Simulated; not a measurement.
**Si₂H₈ (built from SMILES [H][H].[SiH3][SiH3]): search for a transition state**

Aim: find the saddle point of a four-centre ligand exchange that is to form Si1–H7, Si2–H6 and break Si1–Si2, H6–H7, prove it by its vibrations, and relax downhill on both sides to see what it joins.

Method: PBE0-D4, def2-SVP first, then def2-TZVP; program: unnamed code, Gaussian basis.

152 further runs of the same task are left out: 152 set aside as unsound or not needed.

**1. The starting structure**

The guess: 10 atoms, charge 0, spin multiplicity 1.

Atoms are counted from 1 here; the program's logs count them from 0.

Bond lengths: Si1–H3 1.472 Å, Si1–H4 1.468 Å, Si1–H5 1.473 Å, Si2–H8 1.472 Å, Si2–H9 1.468 Å, Si2–H10 1.472 Å. Angles: H3–Si1–H4 112.5°, H3–Si1–H5 103.2°, H4–Si1–H5 104.6°, H8–Si2–H9 112.4°, H8–Si2–H10 103.5°, H9–Si2–H10 104.7°.

Geometry (Å):

```xyz
10
H8Si2
Si   -0.8456   -1.0281   -0.1223
Si    0.2671    1.3081   -0.0878
H    -0.1210   -1.9613   -1.0009
H    -0.9161   -1.5040    1.2645
H    -2.2319   -1.1095   -0.6144
H     1.3822   -0.1274    0.4109
H     0.9618   -1.0013    0.4102
H     0.7779    1.6257    1.2553
H     1.3219    1.3408   -1.1088
H    -0.5963    2.4571   -0.4067
```

Distances that are to change: Si1–H7 1.88 Å, Si2–H6 1.88 Å, Si1–Si2 2.59 Å, H6–H7 0.97 Å.

**2. Relaxing the guess with the reacting distances held**

Input file hold/in.yaml:

```yaml
crystal:
  periodic: [false, false, false]
  atoms:
    - {symbol: Si, position_ang: [-0.845600, -1.028100, -0.122300]}
    - {symbol: Si, position_ang: [0.267100, 1.308100, -0.087800]}
    - {symbol: H, position_ang: [-0.121000, -1.961300, -1.000900]}
    - {symbol: H, position_ang: [-0.916100, -1.504000, 1.264500]}
    - {symbol: H, position_ang: [-2.231900, -1.109500, -0.614400]}
    - {symbol: H, position_ang: [1.382200, -0.127400, 0.410900]}
    - {symbol: H, position_ang: [0.961800, -1.001300, 0.410200]}
    - {symbol: H, position_ang: [0.777900, 1.625700, 1.255300]}
    - {symbol: H, position_ang: [1.321900, 1.340800, -1.108800]}
    - {symbol: H, position_ang: [-0.596300, 2.457100, -0.406700]}
basis:
  gaussian: {orbitals: def2-SVP}
hamiltonian: {xc: pbe0, dispersion: d4}
relax: {f_tol: 0.08, max_steps: 120, escape_saddle: false, constraints: [{distance: [0, 6]}, {distance: [1, 5]}, {distance: [0, 1]}, {distance: [5, 6]}]}
```

Run with:

```console
dft run in.yaml --threads 2 --pin off --events-out ev --progress --plain --max-ram 4352MiB
```

Further steps of the session: A starting Hessian; Saddle search in the small basis; Saddle search in triple zeta; Checking the order of the point; Relaxing after a step of 0.30 Å one way along the mode; Relaxing after a step of 0.30 Å the other way along the mode.

**Question.** What will these runs give? Wanted: imaginary mode; barrier from the start side; barrier from the end side; energy of the step; pairs that change; zero-point energy at the saddle.

As calculated:

| quantity | value |
| --- | --- |
| imaginary mode | 1041i cm⁻¹ |
| barrier from the start side | 308.3 kJ/mol |
| barrier from the end side | 108.5 kJ/mol |
| energy of the step | +199.7 kJ/mol |
| pairs that change | Si1–H7 formed, Si2–H6 shortened, H6–H8 formed, Si1–Si2 broken, H6–H7 broken |
| zero-point energy at the saddle | 1.653 eV |

The point has a single imaginary mode (1041i cm⁻¹), as a transition state must. Going downhill both ways gives the intended start and end. At PBE0-D4/def2-TZVP the electronic barrier is 308.3 kJ/mol, about 124 kT at 298 K, and the step runs 199.7 kJ/mol uphill. The barrier is thin enough for tunnelling; the leading (Wigner) term alone is a factor of 2.1 at 298 K. The ends are the nearest minima, not always the lowest complexes.

Timing: 160 of the runs behind this (inputs of 2 to 10 atoms) took 0.1 to 66 s of wall time each (median 1.6 s), on 2 threads of Arm Neoverse V2. For example: PBE0-D4/def2-SVP (5 runs, 10 atoms), 0.7 to 40 s each; PBE0-D4/def2-TZVPP (7 runs, 2 to 10 atoms), 0.1 to 2.2 s each; PBE0-D4/def2-TZVP relaxation (4 runs, 2 to 8 atoms), 0.15 to 4.7 s each; PBE0-D4/def2-TZVP vibrational analysis (7 runs, 2 to 10 atoms), 0.2 to 66 s each; PBE0-D4/def2-TZVP (2 runs, 10 atoms), 32 to 57 s each. The times give a sense of scale, and aren't a controlled comparison. The hosts were shared, and the program was a development build.
